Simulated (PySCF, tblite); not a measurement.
# C₄H₁₅AsOSi₂: geometry, infrared bands and NMR shifts

What infrared bands and NMR shifts should C₄H₁₅AsOSi₂ (`CCC[Si@@H](OC)[AsH][SiH3]`) show?

The runs use tblite 0.8.0 and PySCF 2.14.0, with density-fitted response routines of our own; the level of theory stands in each step. All values are computed, except where a source is named. Atoms are numbered from 0 throughout.

**1. Starting geometry**

23 atoms, charge 0, multiplicity 1; geometry from: force field or distance geometry start.

Bonds of the start (Å): C0–C1 1.52, C1–C2 1.52, C2–Si3 1.87, Si3–O4 1.73, O4–C5 1.41, Si3–As6 2.33, As6–Si7 2.31, C0–H8 1.11, C0–H9 1.12, C0–H10 1.12, C1–H11 1.11, C1–H12 1.12, C2–H13 1.11, C2–H14 1.13, Si3–H15 1.45, C5–H16 1.12, C5–H17 1.11, C5–H18 1.11, As6–H19 1.56, Si7–H20 1.48, Si7–H21 1.46, Si7–H22 1.47.

**2. Relaxing the molecule with GFN2-xTB**

What the job is given:

```
{"job": {"kind": "relax", "xc": "GFN2-xTB", "basis": "xTB"}, "charge": 0, "multiplicity": 1}
C     -2.560600    -1.971700     0.879400
C     -1.433900    -0.951900     0.917600
C     -1.125100    -0.399500    -0.462100
Si     0.256200     0.867600    -0.417600
O     -0.213600     2.181100     0.612600
C      0.592200     3.291000     0.302500
As     2.186300    -0.124100     0.429600
Si     2.449000    -1.456100    -1.444100
H     -2.296800    -2.823400     0.219700
H     -2.765700    -2.360900     1.906000
H     -3.499900    -1.489800     0.501600
H     -1.715500    -0.132200     1.615900
H     -0.528200    -1.456900     1.341200
H     -0.836500    -1.218300    -1.155000
H     -2.041300     0.114000    -0.870500
H      0.507500     1.331500    -1.768200
H      1.671800     3.085300     0.514700
H      0.294800     4.127200     0.962800
H      0.452400     3.631900    -0.740200
H      3.106600     0.995500    -0.150600
H      1.438000    -2.530500    -1.419400
H      3.790400    -2.043700    -1.449300
H      2.267200    -0.639200    -2.646800
```

Command:

```
$ OMP_NUM_THREADS=1 python probes_run.py task.json out
```

The driver reads the jobs from task.json and runs them one after another.

What it wrote:

```text
step      E/eV     max force
  0    -711.39030    2.350
  1    -711.58071    1.438
  2    -711.66384    0.770
  3    -711.68589    0.580
  4    -711.71085    0.307
  5    -711.72089    0.304
  6    -711.73526    0.243
  7    -711.74246    0.216
  8    -711.74962    0.179
  9    -711.75476    0.200
 10    -711.75993    0.205
 11    -711.76529    0.219
 12    -711.77206    0.258
 13    -711.77970    0.226
 14    -711.78692    0.167
 15    -711.79282    0.192
 16    -711.79754    0.172
 17    -711.80109    0.142
 18    -711.80394    0.100
 19    -711.80638    0.105
 20    -711.80845    0.139
 21    -711.81044    0.137
 22    -711.81282    0.155
 23    -711.81569    0.150
 24    -711.81864    0.114
 25    -711.82119    0.113
 26    -711.82326    0.092
 27    -711.82504    0.095
 28    -711.82672    0.093
 29    -711.82836    0.094
 30    -711.83006    0.101
 31    -711.83200    0.113
 32    -711.83428    0.122
 33    -711.83681    0.124
 34    -711.83941    0.129
 35    -711.84191    0.142
 36    -711.84417    0.174
 37    -711.84605    0.148
 38    -711.84746    0.091
 39    -711.84866    0.074
 40    -711.85000    0.114
 41    -711.85146    0.144
 42    -711.85260    0.132
 43    -711.85363    0.066
 44    -711.85438    0.049
 45    -711.85501    0.086
 46    -711.85600    0.118
 47    -711.85714    0.103
 48    -711.85813    0.062
 49    -711.85887    0.059
 50    -711.85960    0.074
 51    -711.86049    0.093
 52    -711.86145    0.069
 53    -711.86224    0.061
 54    -711.86283    0.052
 55    -711.86336    0.076
 56    -711.86383    0.066
 57    -711.86416    0.035
 58    -711.86440    0.032
 59    -711.86467    0.037
 60    -711.86506    0.056
 61    -711.86553    0.051
 62    -711.86602    0.053
 63    -711.86651    0.056
 64    -711.86706    0.053
 65    -711.86772    0.064
 66    -711.86835    0.060
 67    -711.86878    0.045
 68    -711.86908    0.034
 69    -711.86939    0.047
 70    -711.86977    0.057
 71    -711.87012    0.059
 72    -711.87036    0.043
 73    -711.87053    0.027
 74    -711.87069    0.033
 75    -711.87095    0.049
 76    -711.87117    0.049
 77    -711.87143    0.031
 78    -711.87167    0.036
 79    -711.87193    0.036
 80    -711.87216    0.044
 81    -711.87238    0.038
 82    -711.87256    0.025
 83    -711.87269    0.020
 84    -711.87279    0.025
 85    -711.87289    0.024
 86    -711.87300    0.021
 87    -711.87310    0.023
 88    -711.87319    0.018
 89    -711.87327    0.021
 90    -711.87337    0.023
 91    -711.87350    0.024
 92    -711.87362    0.024
 93    -711.87375    0.030
 94    -711.87391    0.037
 95    -711.87413    0.038
 96    -711.87441    0.036
 97    -711.87469    0.034
 98    -711.87491    0.034
 99    -711.87509    0.030
100    -711.87526    0.024
101    -711.87541    0.024
102    -711.87552    0.019
103    -711.87560    0.019
104    -711.87566    0.020
105    -711.87573    0.020
106    -711.87585    0.019
107    -711.87595    0.017
108    -711.87606    0.018
109    -711.87613    0.016
110    -711.87619    0.017
111    -711.87627    0.021
112    -711.87638    0.027
113    -711.87653    0.025
114    -711.87670    0.027
115    -711.87686    0.027
116    -711.87699    0.020
117    -711.87709    0.024
118    -711.87717    0.020
119    -711.87724    0.018
120    -711.87731    0.021
121    -711.87741    0.026
122    -711.87753    0.026
123    -711.87764    0.024
124    -711.87773    0.023
125    -711.87779    0.019
126    -711.87785    0.019
127    -711.87789    0.013
128    -711.87791    0.008
```

Along the way: (not every step is listed)

```tsv
step	energy from step 0 (eV)	largest force (eV/Å)
0	0.0000	2.3504
1	-0.1904	1.4380
2	-0.2735	0.7696
3	-0.2956	0.5797
4	-0.3206	0.3074
5	-0.3306	0.3036
6	-0.3450	0.2433
7	-0.3522	0.2163
8	-0.3593	0.1788
19	-0.4161	0.1054
30	-0.4398	0.1008
41	-0.4612	0.1444
52	-0.4711	0.0695
63	-0.4762	0.0557
74	-0.4804	0.0328
85	-0.4826	0.0245
96	-0.4841	0.0359
107	-0.4856	0.0171
118	-0.4869	0.0200
123	-0.4873	0.0242
124	-0.4874	0.0232
125	-0.4875	0.0185
126	-0.4875	0.0186
127	-0.4876	0.0130
128	-0.4876	0.0083
```

Close pairs (by a distance rule), those that changed most:

```tsv
bond	before (Å)	after (Å)	change (Å)
Si3–O4	1.734	1.633	-0.102
As6–H19	1.561	1.509	-0.052
C2–H14	1.127	1.089	-0.038
C0–H10	1.121	1.088	-0.033
Si3–H15	1.450	1.482	+0.032
C0–H9	1.117	1.088	-0.029
C2–Si3	1.875	1.897	+0.022
C5–H16	1.119	1.098	-0.021
```

The next job starts from the end point, and lists it.

**3. Harmonic vibrations with GFN2-xTB**

What the job is given:

```
{"job": {"kind": "ir", "xc": "GFN2-xTB", "basis": "xTB"}, "charge": 0, "multiplicity": 1}
C     -2.432600    -1.902226     0.947347
C     -1.279490    -0.918370     0.793445
C     -1.246202    -0.270771    -0.584891
Si     0.196359     0.950194    -0.753917
O     -0.325288     2.248528     0.087145
C      0.479390     3.291902     0.531900
As     2.103103     0.059794     0.242492
Si     2.489728    -1.611221    -1.314268
H     -2.351908    -2.702598     0.214310
H     -2.434298    -2.345150     1.941084
H     -3.383403    -1.394920     0.796259
H     -1.367102    -0.137536     1.553568
H     -0.331618    -1.448025     0.966653
H     -1.140017    -1.044904    -1.345931
H     -2.193721     0.231959    -0.770755
H      0.346809     1.355326    -2.171274
H      1.370661     2.904318     1.043087
H     -0.097955     3.898687     1.229836
H      0.802470     3.915590    -0.306170
H      3.031322     1.025052    -0.452352
H      1.541991    -2.715414    -1.109636
H      3.841301    -2.162334    -1.136799
H      2.375716    -1.200897    -2.721101
```

What it wrote:

```text
mode    cm-1     km/mol
  1      26.9      0.05
  2      40.6      0.02
  3      61.3      0.87
  4      71.5      0.17
  5      74.2      0.90
  6      80.2      0.71
  7      89.4      1.07
  8     114.5      0.84
  9     140.2      3.11
 10     183.9      1.12
 11     233.2      0.02
 12     253.4      5.85
 13     284.3      7.58
 14     359.7     12.77
 15     370.0      4.15
 16     386.7      8.09
 17     428.4     38.10
 18     471.0     49.30
 19     599.0     67.40
 20     634.9    146.32
 21     665.9    144.57
 22     674.9     32.56
 23     714.8     12.77
 24     759.5    376.80
 25     787.2    295.88
 26     797.4    243.76
 27     802.0    222.66
 28     813.6    148.44
 29     844.9     21.87
 30     954.1      2.26
 31    1009.0     36.77
 32    1078.7      7.92
 33    1117.3     22.99
 34    1125.6    125.12
 35    1134.7      6.78
 36    1151.1     78.60
 37    1228.7      3.11
 38    1247.9      4.06
 39    1285.6      0.61
 40    1349.3      4.94
 41    1413.6      0.99
 42    1414.6      2.00
 43    1475.7      3.84
 44    1481.2      1.47
 45    1484.4      3.31
 46    1485.3      2.15
 47    1503.0      2.68
 48    1505.8      1.26
 49    1849.3    631.86
 50    2076.2    332.30
 51    2187.2    424.63
 52    2191.4    332.14
 53    2195.5    251.38
 54    2875.0     80.45
 55    2879.6     61.17
 56    2943.0     41.83
 57    2960.1     18.06
 58    2977.2     70.32
 59    2992.5     28.50
 60    3002.0     27.20
 61    3025.7     52.75
 62    3027.0     48.47
 63    3033.0     29.89
```

Which atoms move in the most intense modes:

```tsv
cm⁻¹	km/mol	atoms
760	376.8	Si3 22 %, C2 16 %, H14 12 %, O4 11 %
787	295.9	H20 29 %, H22 24 %, H21 19 %
797	243.8	H20 42 %, H21 31 %
1849	631.9	H19 98 %
2076	332.3	H15 96 %
2187	424.6	H21 52 %, H22 43 %
2191	332.1	H22 49 %, H21 42 %
2196	251.4	H20 92 %
```

**4. Shielding tensors: PBE0/pcSseg-1**

Settings changed since step 3:

```diff
@@ -1,2 +1,2 @@
-{"job": {"kind": "ir", "xc": "GFN2-xTB", "basis": "xTB"}, "charge": 0, "multiplicity": 1}
+{"job": {"kind": "nmr", "xc": "PBE0", "basis": "pcSseg-1"}, "charge": 0, "multiplicity": 1}
 C     -2.432600    -1.902226     0.947347
```

With the program's defaults for keys left out, this is: GIAO PBE0/pcSseg-1 NMR shielding, non-relativistic, gas phase.

What it wrote:

```text
coarse grid: 83136 points
cycle   1  E = -3050.3865820966  dE = -2.454e-01  |g| = 9.817e-01  |ddm| = 4.248e+00
cycle   2  E = -3050.2254101704  dE =  1.612e-01  |g| = 1.249e+00  |ddm| = 1.889e+00
cycle   3  E = -3050.4966055031  dE = -2.712e-01  |g| = 2.537e-01  |ddm| = 1.500e+00
cycle   4  E = -3050.5072026380  dE = -1.060e-02  |g| = 5.942e-02  |ddm| = 2.367e-01
cycle   5  E = -3050.5077898068  dE = -5.872e-04  |g| = 1.660e-02  |ddm| = 6.212e-02
cycle   6  E = -3050.5078603471  dE = -7.054e-05  |g| = 3.264e-03  |ddm| = 1.948e-02
cycle   7  E = -3050.5078624909  dE = -2.144e-06  |g| = 8.771e-04  |ddm| = 3.550e-03
final grid: 173552 points
cycle   8  E = -3050.5079038159  dE = -2.822e-08  |g| = 1.004e-03  |ddm| = 2.586e-03
cycle   9  E = -3050.5079036998  dE =  1.161e-07  |g| = 1.215e-03  |ddm| = 1.951e-03
cycle  10  E = -3050.5079040651  dE = -3.654e-07  |g| = 5.889e-05  |ddm| = 1.076e-03
cycle  11  E = -3050.5079040661  dE = -9.691e-10  |g| = 1.102e-05  |ddm| = 7.486e-05
converged SCF energy = -3050.5079040661

GIAO shielding tensors (ppm)
atom      isotropic    diamagn.    paramagn.     s11        s22        s33       span
  0 C      166.112     245.203     -79.091    151.979    158.136    188.220     36.240
  1 C      164.727     250.627     -85.900    157.093    165.029    172.060     14.967
  2 C      164.529     257.749     -93.220    156.892    160.199    176.494     19.602
  3 Si     330.659     882.284    -551.624    268.814    341.671    381.492    112.678
  4 O      317.433     401.060     -83.627    238.394    341.512    372.393    133.999
  5 C      133.275     242.691    -109.416    107.628    109.496    182.701     75.074
  6 As    2062.438    2883.334    -820.896   1966.916   1992.788   2227.611    260.695
  7 Si     439.685     880.216    -440.531    413.601    428.689    476.764     63.163
  8 H       30.804      29.388       1.416     26.498     29.304     36.610     10.112
  9 H       30.334      28.150       2.184     25.315     27.584     38.103     12.787
 10 H       30.748      28.910       1.838     26.392     28.655     37.197     10.805
 11 H       30.125      34.084      -3.959     24.326     31.749     34.300      9.974
 12 H       30.459      35.112      -4.653     23.071     31.442     36.864     13.793
 13 H       31.431      35.098      -3.667     28.131     30.092     36.069      7.938
 14 H       30.765      34.038      -3.273     26.440     29.314     36.541     10.100
 15 H       25.795      31.024      -5.230     22.049     24.202     31.133      9.085
 16 H       28.093      30.087      -1.994     22.466     28.449     33.366     10.900
 17 H       27.724      27.993      -0.270     23.043     25.220     34.908     11.865
 18 H       28.101      27.616       0.485     24.279     24.830     35.193     10.914
 19 H       30.377      31.245      -0.868     21.917     25.312     43.902     21.985
 20 H       27.886      29.886      -2.000     23.350     26.765     33.542     10.192
 21 H       27.592      28.447      -0.854     23.251     24.796     34.730     11.479
 22 H       27.624      28.982      -1.358     23.394     25.278     34.201     10.807
```

It took 71 s on 1 thread of Arm Neoverse V2, shared host; peak memory 1.1 GiB.

Shifts follow as δ = σ(reference) − σ, with reference shieldings (ppm) from runs at the same level and on the same kind of geometry: 1H TMS 31.72, 13C TMS 186.9, 29Si TMS 349.2, 17O H2O 336.1, 75As AsH3 1989. The references are single molecules in the gas phase, so shifts against H2O, NH3, PH3, H3PO4 or CFCl3 are not on the usual liquid scales and can be off by tens of ppm. Shifts against hydride references such as AlH4− lie on their own scale. Atoms listed in one row are averaged.

```tsv
atoms	environment	σ (ppm)	δ (ppm)
C5	methyl carbon bonded to O	133.3	53.6
C2	sp3 CH2 bonded to Si	164.5	22.4
C1	sp3 CH2	164.7	22.2
C0	methyl carbon	166.1	20.8
H15	hydrogen on a silicon bonded to C, As, O	25.79	5.92
H20, H21, H22	hydrogen on a silicon bonded to As	27.70	4.02
H16, H17, H18	hydrogen on a methyl carbon bonded to O	27.97	3.74
H11	hydrogen on an sp3 CH2	30.13	1.59
H19	hydrogen on an arsenic bonded to 2 Si	30.38	1.34
H12	hydrogen on an sp3 CH2	30.46	1.26
H8, H9, H10	hydrogen on a methyl carbon	30.63	1.09
H14	hydrogen on an sp3 CH2 bonded to Si	30.76	0.95
H13	hydrogen on an sp3 CH2 bonded to Si	31.43	0.29
Si3	silicon bonded to C, As, O, H	330.7	18.5
Si7	silicon bonded to As, 3 H	439.7	-90.5
O4	oxygen bonded to C, Si	317.4	18.6
As6	arsenic bonded to 2 Si, H	2062	-74
```

Charges from the same density, by scheme (e):

```tsv
atoms	Mulliken	IAO	Hirshfeld	ESP fit
C0	-0.24	-0.41	-0.12	-0.45
C1	-0.32	-0.24	-0.07	0.25
C2	-0.54	-0.54	-0.16	-0.37
Si3	0.96	0.94	0.35	0.45
O4	-0.63	-0.63	-0.22	-0.28
C5	-0.02	-0.19	-0.04	-0.26
As6	-0.63	-0.19	-0.01	-0.34
Si7	0.41	0.38	0.23	0.35
```

Mayer bond orders: C0–C1 1.07, C1–C2 1.03, C2–Si3 0.90, Si3–O4 0.97, O4–C5 0.92, Si3–As6 0.86, As6–Si7 0.93.

**5. What came out**

```
                                                              quantity                                                     value
                             strongest single infrared mode (GFN2-xTB)                                     1849 cm⁻¹, 632 km/mol
                                          zero-point energy (GFN2-xTB)                                            109.3 kcal/mol
                                13C shifts against TMS (PBE0/pcSseg-1)                                53.6, 22.4, 22.2, 20.8 ppm
1H shifts against TMS (PBE0/pcSseg-1, means over atoms taken as alike)  5.92, 4.02, 3.74, 1.59, 1.34, 1.26, 1.09, 0.95, 0.29 ppm
                               29Si shifts against TMS (PBE0/pcSseg-1)                                           18.5, -90.5 ppm
                                17O shifts against H2O (PBE0/pcSseg-1)                                                  18.6 ppm
                              75As shifts against AsH3 (PBE0/pcSseg-1)                                                   -74 ppm
```

What this shows: Relaxing lowered the energy by 0.488 eV in 128 steps; the close pair that moved most is Si3–O4, from 1.734 to 1.633 Å. All 63 modes are real, so the xTB geometry is a minimum. The strongest single mode, at 1849 cm⁻¹, moves mainly H19. Unscaled tight-binding wavenumbers are off by several per cent, some by more. Its intensities can rank the bands wrongly. The most deshielded carbon is C5 (methyl carbon bonded to O), at 53.6 ppm: deshielded by the electronegative neighbour. At PBE0/pcSseg-1: The widest tensor belongs to As6: span 261 ppm, with a paramagnetic part of -821 ppm. Spin-orbit coupling is left out, which matters for shieldings and couplings at and beside the heavy atoms.
